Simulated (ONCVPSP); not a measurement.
# An ONCV potential for W, from input to tests

Do these settings give a usable potential? It is generated, then checked for transferability, scattering, ghosts and hardness.

Program: ONCVPSP 4.0.1.1 (patched build). Reference atom: PBE, scalar-relativistic, spherical and spin-unpolarised. All values are calculated.

## (1) The design

Typed settings, in words:

* element: tungsten (W, Z = 74)
* type: optimised norm-conserving Vanderbilt (ONCV)
* frozen core: [Kr] 4d10 4f14
* valence charge: 14
* reference configuration: 5s2 5p6 5d5 6s1
* partial waves: 5s+6s: rc 1.80 bohr, ncon 5, nbas 8, qcut 5.7 1/bohr, 3 projectors, debl 2.3 Ha; 5p: rc 1.30 bohr, ncon 4, nbas 9, qcut 5.4 1/bohr, 3 projectors, debl 3.6 Ha; 5d: rc 1.75 bohr, ncon 4, nbas 7, qcut 5.2 1/bohr, 1 projector
* local potential: polynomial inside 1.00 bohr (lpopt 5, dvloc0 0 Ha)
* core correction: polynomial model core, fcfact 0.2

The outer shells as boxes (Hund's rule for the drawing; the calculation is spin-unpolarised):

```
[Kr] core
4d [↑↓][↑↓][↑↓][↑↓][↑↓]
4f [↑↓][↑↓][↑↓][↑↓][↑↓][↑↓][↑↓]
5s [↑↓]
5p [↑↓][↑↓][↑↓]
5d [↑ ][↑ ][↑ ][↑ ][↑ ]
6s [↑ ]
```

An earlier all-electron run gives the scale for the radii.

All-electron outer shells of the reference configuration (PBE, scalar-relativistic, ld1.x):

| shell | level (eV) | outermost node (bohr) | outermost maximum (bohr) |
| --- | --- | --- | --- |
| 5s | -77.14 | 0.53 | 0.96 |
| 5p | -41.41 | 0.57 | 1.09 |
| 4f | -31.24 | – | 0.43 |
| 6s | -5.15 | 1.29 | 2.71 |
| 5d | -3.32 | 0.63 | 1.52 |
| 6p | -1.14 | 1.55 | 3.94 |

## (2) The generation run

Contents of W.dat:

```
# ATOM AND REFERENCE CONFIGURATION
# atsym  z   nc   nv     iexc    psfile
  W 74.00   10    4        4      upf
#
#   n    l    f
    1    0    2.00
    2    0    2.00
    2    1    6.00
    3    0    2.00
    3    1    6.00
    3    2   10.00
    4    0    2.00
    4    1    6.00
    4    2   10.00
    4    3   14.00
    5    0    2.00
    5    1    6.00
    5    2    5.00
    6    0    1.00
#
# PSEUDOPOTENTIAL AND OPTIMIZATION
# lmax
    2
#
#   l,   rc,      ep,       ncon, nbas, qcut
    0    1.80    0.00    5    8    5.70
    1    1.30    0.00    4    9    5.40
    2    1.75    0.00    4    7    5.20
#
# LOCAL POTENTIAL
# lloc, lpopt,  rc(5),   dvloc0
    4    5    1.00    0.00
#
# VANDERBILT-KLEINMAN-BYLANDER PROJECTORs
# l, nproj, debl
    0    3    2.30
    1    3    3.60
    2    1    2.90
#
# MODEL CORE CHARGE
# icmod, fcfact, rcfact
    1    0.20    0.00
#
# LOG DERIVATIVE ANALYSIS
# epsh1, epsh2, depsh
   -4.00    5.00    0.02
#
# OUTPUT GRID
# rlmax, drl
    6.00    0.01
#
# TEST CONFIGURATIONS
# ncnf
    4
# nvcnf
#   n    l    f
    4
    5    0    2.00
    5    1    6.00
    5    2    4.00
    6    0    2.00
#
    4
    5    0    2.00
    5    1    6.00
    5    2    4.00
    6    0    1.00
#
    4
    5    0    2.00
    5    1    6.00
    5    2    4.00
    6    0    0.00
#
    4
    5    0    2.00
    5    1    6.00
    5    2    3.00
    6    0    0.00
#
```

Launch:

```console
oncvpsp.x < W.dat > W.out
```

What the program wrote to W.out (without the consistency checks and plot data):

```text
ONCVPSP  (Optimized Norm-Conservinng Vanderbilt PSeudopotential)
scalar-relativistic version 4.0.1.1, modified

#   n    l    f        energy (Ha)
    1    0    2.00    -2.5539471E+03
    2    0    2.00    -4.4073968E+02
    2    1    6.00    -3.8539597E+02
    3    0    2.00    -1.0145026E+02
    3    1    6.00    -8.5063793E+01
    3    2   10.00    -6.6230094E+01
    4    0    2.00    -2.0872105E+01
    4    1    6.00    -1.5498039E+01
    4    2   10.00    -8.6897884E+00
    4    3   14.00    -1.1480237E+00
    5    0    2.00    -2.8348226E+00
    5    1    6.00    -1.5216853E+00
    5    2    5.00    -1.2191892E-01
    6    0    1.00    -1.8909384E-01

Reference configufation results
  iterations    32
  all-electron total energy (Ha)   -1.61424568D+04

Begin loop to  construct optimized pseudo wave functions
and semi-local pseudopoentials for all angular momenta

   Wellstate for l =  0  n =  8
     eigenvalue =   2.1109
     asymptotic potential =   2.6109
     half-point radius =  4.3100

Calculating optimized projector #   1

 for l=   0

    Fraction of norm inside rc  0.965374
    Optimizing pswf for qcut=   5.70 a_B^-1,  ecut=  16.26 Ha
    Residual kinetic energy error=  1.31D-03 Ha

    Energy error per electron        Cutoff
         Ha          eV             Ha
         0.01000     0.27211       12.09
         0.00100     0.02721       17.74
         0.00010     0.00272       47.92
         0.00001     0.00027       55.84

Calculating optimized projector #   2

 for l=   0

    Fraction of norm inside rc  0.070193
    Optimizing pswf for qcut=   5.70 a_B^-1,  ecut=  16.26 Ha
    Residual kinetic energy error=  5.83D-04 Ha

    Energy error per electron        Cutoff
         Ha          eV             Ha
         0.01000     0.27211        8.67
         0.00100     0.02721       15.18
         0.00010     0.00272       30.95
         0.00001     0.00027       58.51

Calculating optimized projector #   3

 for l=   0

    Fraction of norm inside rc  0.093244
    Optimizing pswf for qcut=   5.70 a_B^-1,  ecut=  16.26 Ha
    Residual kinetic energy error=  2.35D-03 Ha

    Energy error per electron        Cutoff
         Ha          eV             Ha
         0.01000     0.27211       12.69
         0.00100     0.02721       18.17
         0.00010     0.00272       35.74
         0.00001     0.00027       62.56

   Wellstate for l =  1  n =  7
     eigenvalue =   2.0783
     asymptotic potential =   2.5783
     half-point radius =  3.2772

   Wellstate for l =  1  n =  8
     eigenvalue =   5.6783
     asymptotic potential =   6.1783
     half-point radius =  2.8607

Calculating optimized projector #   1

 for l=   1

    Fraction of norm inside rc  0.588924
    Optimizing pswf for qcut=   5.41 a_B^-1,  ecut=  14.65 Ha
    Residual kinetic energy error=  1.24D-02 Ha

    Energy error per electron        Cutoff
         Ha          eV             Ha
         0.01000     0.27211       16.35
         0.00100     0.02721      137.24
         0.00010     0.00272      165.32
         0.00001     0.00027      216.56

Calculating optimized projector #   2

 for l=   1

    Fraction of norm inside rc  0.059000
    Optimizing pswf for qcut=   5.41 a_B^-1,  ecut=  14.65 Ha
    Residual kinetic energy error=  6.17D-03 Ha

    Energy error per electron        Cutoff
         Ha          eV             Ha
         0.01000     0.27211        9.50
         0.00100     0.02721       33.76
         0.00010     0.00272       94.95
         0.00001     0.00027      186.85

Calculating optimized projector #   3

 for l=   1

    Fraction of norm inside rc  0.046955
    Optimizing pswf for qcut=   5.41 a_B^-1,  ecut=  14.65 Ha
    Residual kinetic energy error=  2.32D-02 Ha

    Energy error per electron        Cutoff
         Ha          eV             Ha
         0.01000     0.27211       19.16
         0.00100     0.02721       45.26
         0.00010     0.00272      152.07
         0.00001     0.00027      243.73

Calculating optimized projector #   1

 for l=   2

    Fraction of norm inside rc  0.409351
    Optimizing pswf for qcut=   5.21 a_B^-1,  ecut=  13.56 Ha
    Residual kinetic energy error=  1.07D-03 Ha

    Energy error per electron        Cutoff
         Ha          eV             Ha
         0.01000     0.27211       10.27
         0.00100     0.02721       13.76
         0.00010     0.00272       30.33
         0.00001     0.00027       52.36

Construct Vanderbilt / Kleinmman-Bylander projectors

B matrix Hermiticity error, ll=   0
   1   2    3.3602E-04
   1   3    6.5459E-04
   2   3   -1.0888E-04

  Orthonormal projector coefficients  2.5713E+01  8.1197E+00  1.5627E+00

B matrix Hermiticity error, ll=   1
   1   2   -5.4433E-04
   1   3    1.0567E-03
   2   3    2.5056E-04

  Orthonormal projector coefficients  3.7360E+01  1.4186E+01  4.0992E+00

Model core correction analysis
  based on d2Exc/dn_idn_j

d2excae - all-electron derivatives

   -2.832833D-02   -2.426668D-02   -8.756878D-03   -1.005147D-03
   -2.438994D-02   -2.376941D-02   -1.054811D-02   -6.641935D-04
   -9.262405D-03   -1.126457D-02   -6.920419D-03   -2.799646D-04
   -1.351151D-03   -1.294399D-03   -8.537180D-04   -1.526962D-04

d2excps - pseudofunction derivatives with no core correction

   -4.901759D-02   -3.371396D-02   -1.075699D-02   -2.667914D-03
   -3.385418D-02   -3.052101D-02   -1.232122D-02   -1.257830D-03
   -1.132715D-02   -1.312920D-02   -7.559215D-03   -3.698275D-04
   -3.059091D-03   -1.968418D-03   -1.016936D-03   -2.942834D-04

rms 2nd derivative error    6.491765E-03

Polynomial model core charge

d2excps - pseudofunction derivatives with core correction

   -2.784834D-02   -2.324533D-02   -8.601963D-03   -1.160716D-03
   -2.336843D-02   -2.351994D-02   -1.064562D-02   -6.773250D-04
   -9.107365D-03   -1.136202D-02   -6.969010D-03   -2.906613D-04
   -1.506626D-03   -1.307424D-03   -8.645053D-04   -1.687692D-04

rms 2nd derivative error    3.951170E-04

Pseudoatom total energy  -68.593110

Diagnostic tests using Vanderbilt-Kleinman-Bylander pseudopotentials
  1 or more projectors used as specified by nproj input data

   l    rcore       rmatch      e in        delta e   norm test  slope test

   0   1.8068413   1.8617009  -2.8348226   0.0000030   1.0002259   1.0002118
   0   1.8068413   1.8617009  -0.1890938   0.0000027   1.0000351   1.0000297
   0   1.8068413   1.8617009   2.1109062   0.0000334   1.0003003   1.0003003

   1   1.3002626   1.3397414  -1.5216853  -0.0000197   1.0001711   1.0002077
   1   1.3002626   1.3397414   2.0783147   0.0000115   1.0005667   1.0005667
   1   1.3002626   1.3397414   5.6783147   0.0002395   1.0007033   1.0007033

   2   1.7535983   1.8068413  -0.1219189   0.0000020   1.0000034   1.0000069

 Testing for bound ghosts
   n   l    E NL Schr. Eq   E Basis Diag.   E Cutoff

   1   0       -2.834820       -2.834819    107.60
   2   0       -0.189091       -0.149948    107.60

   2   1       -1.521705       -1.520939    295.44

   3   2       -0.121917       -0.110734     59.60

 Testing for highly-localized positive-energy ghosts
       l    <radius>/rc     E Basis Diag.   E Cutoff

       0        0.172420        7.503471    107.60  WARNING - GHOST(+)

       1        0.906353       17.369882    295.44  WARNING - GHOST(+)

Test configuration 0

   n   l     f        eae           eps        diff
   1   0  2.0000-2553.94714096
   2   0  2.0000 -440.73968271
   2   1  6.0000 -385.39597496
   3   0  2.0000 -101.45025768
   3   1  6.0000  -85.06379327
   3   2 10.0000  -66.23009412
   4   0  2.0000  -20.87210544
   4   1  6.0000  -15.49803889
   4   2 10.0000   -8.68978836
   4   3 14.0000   -1.14802370
   5   0  2.0000   -2.83482258   -2.83481958    2.99D-06
   5   1  6.0000   -1.52168532   -1.52170499   -1.97D-05
   5   2  5.0000   -0.12191892   -0.12191696    1.95D-06
   6   0  1.0000   -0.18909384   -0.18909116    2.68D-06

    Total energies and differences
      AE_ref= -1.61424568D+04  AE_tst= -1.61424568D+04  dif=  0.00D+00
      PS_ref= -6.85931097D+01  PS_tst= -6.85931097D+01  dif=  9.95D-14
      PSP excitation error= -9.95D-14

Test configuration 1

   n   l     f        eae           eps        diff
   1   0  2.0000-2554.01648257
   2   0  2.0000 -440.81249975
   2   1  6.0000 -385.46869021
   3   0  2.0000 -101.52222840
   3   1  6.0000  -85.13576036
   3   2 10.0000  -66.30236720
   4   0  2.0000  -20.94403960
   4   1  6.0000  -15.57010256
   4   2 10.0000   -8.76214472
   4   3 14.0000   -1.22032709
   5   0  2.0000   -2.90589091   -2.90453580    1.36D-03
   5   1  6.0000   -1.58764932   -1.58767785   -2.85D-05
   5   2  4.0000   -0.16464925   -0.16493695   -2.88D-04
   6   0  2.0000   -0.20995059   -0.20975685    1.94D-04

    Total energies and differences
      AE_ref= -1.61424568D+04  AE_tst= -1.61425134D+04  dif= -5.65D-02
      PS_ref= -6.85931097D+01  PS_tst= -6.86495942D+01  dif= -5.65D-02
      PSP excitation error= -6.49D-05

Test configuration 2

   n   l     f        eae           eps        diff
   1   0  2.0000-2554.29339267
   2   0  2.0000 -441.08744223
   2   1  6.0000 -385.74369191
   3   0  2.0000 -101.79738334
   3   1  6.0000  -85.41091876
   3   2 10.0000  -66.57739252
   4   0  2.0000  -21.21929772
   4   1  6.0000  -15.84531711
   4   2 10.0000   -9.03722917
   4   3 14.0000   -1.49534176
   5   0  2.0000   -3.18114191   -3.18097474    1.67D-04
   5   1  6.0000   -1.86379527   -1.86407448   -2.79D-04
   5   2  4.0000   -0.43098130   -0.43118146   -2.00D-04
   6   0  1.0000   -0.44766545   -0.44757617    8.93D-05

    Total energies and differences
      AE_ref= -1.61424568D+04  AE_tst= -1.61421869D+04  dif=  2.70D-01
      PS_ref= -6.85931097D+01  PS_tst= -6.83231655D+01  dif=  2.70D-01
      PSP excitation error= -3.16D-05

Test configuration 3

   n   l     f        eae           eps        diff
   1   0  2.0000-2554.61257383
   2   0  2.0000 -441.40399517
   2   1  6.0000 -386.06033646
   3   0  2.0000 -102.11383988
   3   1  6.0000  -85.72738216
   3   2 10.0000  -66.89373317
   4   0  2.0000  -21.53583630
   4   1  6.0000  -16.16181158
   4   2 10.0000   -9.35356450
   4   3 14.0000   -1.81143461
   5   0  2.0000   -3.49679521   -3.49868351   -1.89D-03
   5   1  6.0000   -2.17922323   -2.18015460   -9.31D-04
   5   2  4.0000   -0.73062511   -0.73083763   -2.13D-04

    Total energies and differences
      AE_ref= -1.61424568D+04  AE_tst= -1.61416107D+04  dif=  8.46D-01
      PS_ref= -6.85931097D+01  PS_tst= -6.77467158D+01  dif=  8.46D-01
      PSP excitation error= -2.57D-04

Test configuration 4

psatom: WARNING lschvkbb convergence error n,l,iter=   3   2   5
ea(ii),et,emin,emax -1.458739E-01 -1.604613E-01 -1.604613E-01 -1.604613E-01
run_config: WARNING for fully non-local PS atom, stg. 1
 WARNING no output for configuration 5
```

Wall time 7.7 s (1 thread of Neoverse-N1, shared host).

Partial waves on a coarse radial grid (AE all-electron, PS pseudo):

```tsv
r (bohr)	5s AE	5s PS
0.090	0.0335	0.1160
0.180	0.3346	0.2347
0.270	-0.3296	0.3571
0.360	-0.6234	0.4813
0.450	-0.4003	0.6033
0.540	0.0467	0.7177
0.630	0.4889	0.8200
0.720	0.8255	0.9059
0.810	1.0351	0.9717
0.900	1.1341	1.0137
0.990	1.1485	1.0281
1.080	1.1051	1.0128
1.170	1.0261	0.9681
1.260	0.9283	0.8983
1.350	0.8234	0.8111
1.440	0.7194	0.7156
1.530	0.6211	0.6203
1.620	0.5312	0.5310
1.710	0.4507	0.4506
1.800	0.3801	0.3800
1.890	0.3189	0.3188
1.980	0.2664	0.2663
2.070	0.2217	0.2217
2.160	0.1840	0.1839
2.250	0.1523	0.1522
2.340	0.1257	0.1257
```

Densities times 4π (e/bohr³); a dash where the program caps the true core:

```tsv
r (bohr)	pseudo valence	true core	model core
0.090	3.617	–	32.07
0.270	5.119	–	31.29
0.450	7.24	–	27.81
0.630	9.14	–	21.17
0.810	9.862	27.02	13.13
0.990	9.332	7.538	6.331
1.170	7.473	2.417	2.402
1.350	4.903	0.8651	0.8651
1.530	3.015	0.3344	0.3344
1.710	1.853	0.1361	0.1361
1.890	1.173	0.05761	0.05761
2.070	0.7729	0.02515	0.02515
2.250	0.5306	0.01126	0.01126
```

## (3) The configuration tests of the same run

1 test gave no usable energy difference (5s2 5p6 5d3 6s0).

Energies count from the reference configuration 5s2 5p6 5d5 6s1; the error is all-electron less pseudo.

| valence configuration | charge | ΔE all-electron (eV) | error AE − PS (meV) |
| --- | --- | --- | --- |
| 5s2 5p6 5d4 6s2 | 0 | -1.539 | -1.8 |
| 5s2 5p6 5d4 6s1 | +1 | 7.345 | -0.9 |
| 5s2 5p6 5d4 6s0 | +2 | 23.025 | -7.0 |

## (4) Does it scatter like the atom?

Taken from the files of the generation run. The phase is arctan(r·R′/R) of the radial function R, unwrapped, with energies in Ha. A pole is an energy at which the radial function vanishes at the test radius. The pseudo phase is shifted by a multiple of π to meet the all-electron one at the reference energy. Levels narrower than the energy grid can be missing from the poles. The last column is the largest difference on the grid between −0.5 and +0.5 Ha.

```tsv
channel	radius (bohr)	reference (Ha)	poles AE	poles PS	window around the reference with phases within 0.05 rad (Ha)	largest difference near zero (rad)
s	1.83	-0.19	-2.55	-2.55	the whole range	0.000
p	1.32	-1.52	1.87	1.87	the whole range	0.000
d	1.77	-0.12	1.54	1.49	below 2.8	0.001
```

Phases (rad) along the scan:

```tsv
E (Ha)	d AE	d PS	s AE	s PS
-3.98	1.299	1.299	1.152	1.152
-3.50	1.272	1.270	0.867	0.868
-3.02	1.234	1.233	-0.965	-0.965
-2.54	1.181	1.179	-1.577	-1.577
-2.06	1.097	1.095	-1.722	-1.722
-1.58	0.948	0.944	-1.812	-1.812
-1.10	0.622	0.618	-1.902	-1.902
-0.62	-0.143	-0.146	-2.022	-2.022
-0.14	-0.930	-0.930	-2.223	-2.223
0.34	-1.274	-1.275	-2.630	-2.630
0.82	-1.436	-1.439	-3.369	-3.369
1.30	-1.533	-1.539	-3.981	-3.981
1.78	-1.606	-1.617	-4.275	-4.275
2.26	-1.670	-1.692	-4.425	-4.425
2.74	-1.738	-1.783	-4.514	-4.514
3.22	-1.825	-1.931	-4.574	-4.574
3.70	-1.959	-2.294	-4.618	-4.618
4.18	-2.226	-3.416	-4.653	-4.653
4.66	-2.890	-4.209	-4.681	-4.681
```

## (5) Plane-wave cutoff and ghosts

From the same output: the cutoffs (Ha) at which the residual kinetic energy of the hardest occupied pseudo-wave falls to 1 and 0.1 mHa per electron are 137 Ha and 165 Ha.

The program's own ghost test: no bound ghost flagged; GHOST(+) flagged for s at 204.2 eV, p at 472.7 eV.

Cutoff (Ha) at which the first wave of each channel reaches a given error (Ha per electron):

```tsv
error	s	p	d
1.0e-02	12.1	16.3	10.3
3.2e-03	14.3	58.4	12.0
1.0e-03	17.7	137.2	13.8
3.2e-04	41.2	154.8	17.7
1.0e-04	47.9	165.3	30.3
3.2e-05	52.4	179.0	46.9
1.0e-05	55.8	216.6	52.4
```

## (6) What came out

| quantity | value |
| --- | --- |
| cutoffs for 1 and 0.1 mHa per electron, occupied waves | 137 Ha and 165 Ha |
| bound ghosts | none found |
| GHOST(+) flags | s at 204 eV, p at 473 eV |
| largest test error (AE − PS) | -7.0 meV, for 5s2 5p6 5d4 6s0 (1 test unsolved) |
| largest phase difference near zero energy, channels read | 0.001 rad |
| rms error of d²Exc/dn², without and with the model core | 6.49 and 0.40 mHa |

**Reading.** The worst unpolarised test, 5s2 5p6 5d4 6s0, is off by 7.0 meV on 23.0 eV; by total energies transferability rates as good where solved. Of the tests 1 gave no usable energy difference, which is a warning in itself. The potential is very hard: the looser tolerance needs 137 Ha. The 5p wave sets it; 5s needs 18 Ha. The program's ghost test flags no bound state. Near zero energy the phases of the channels with partial waves agree within 0.001 rad. The program also flags highly localised states, GHOST(+) (s, p). Note that the frozen 4f shell (-31 eV) lies no deeper than the valence 5s shell (-77 eV). These are tests on the free atom; a crystal test is still owed.
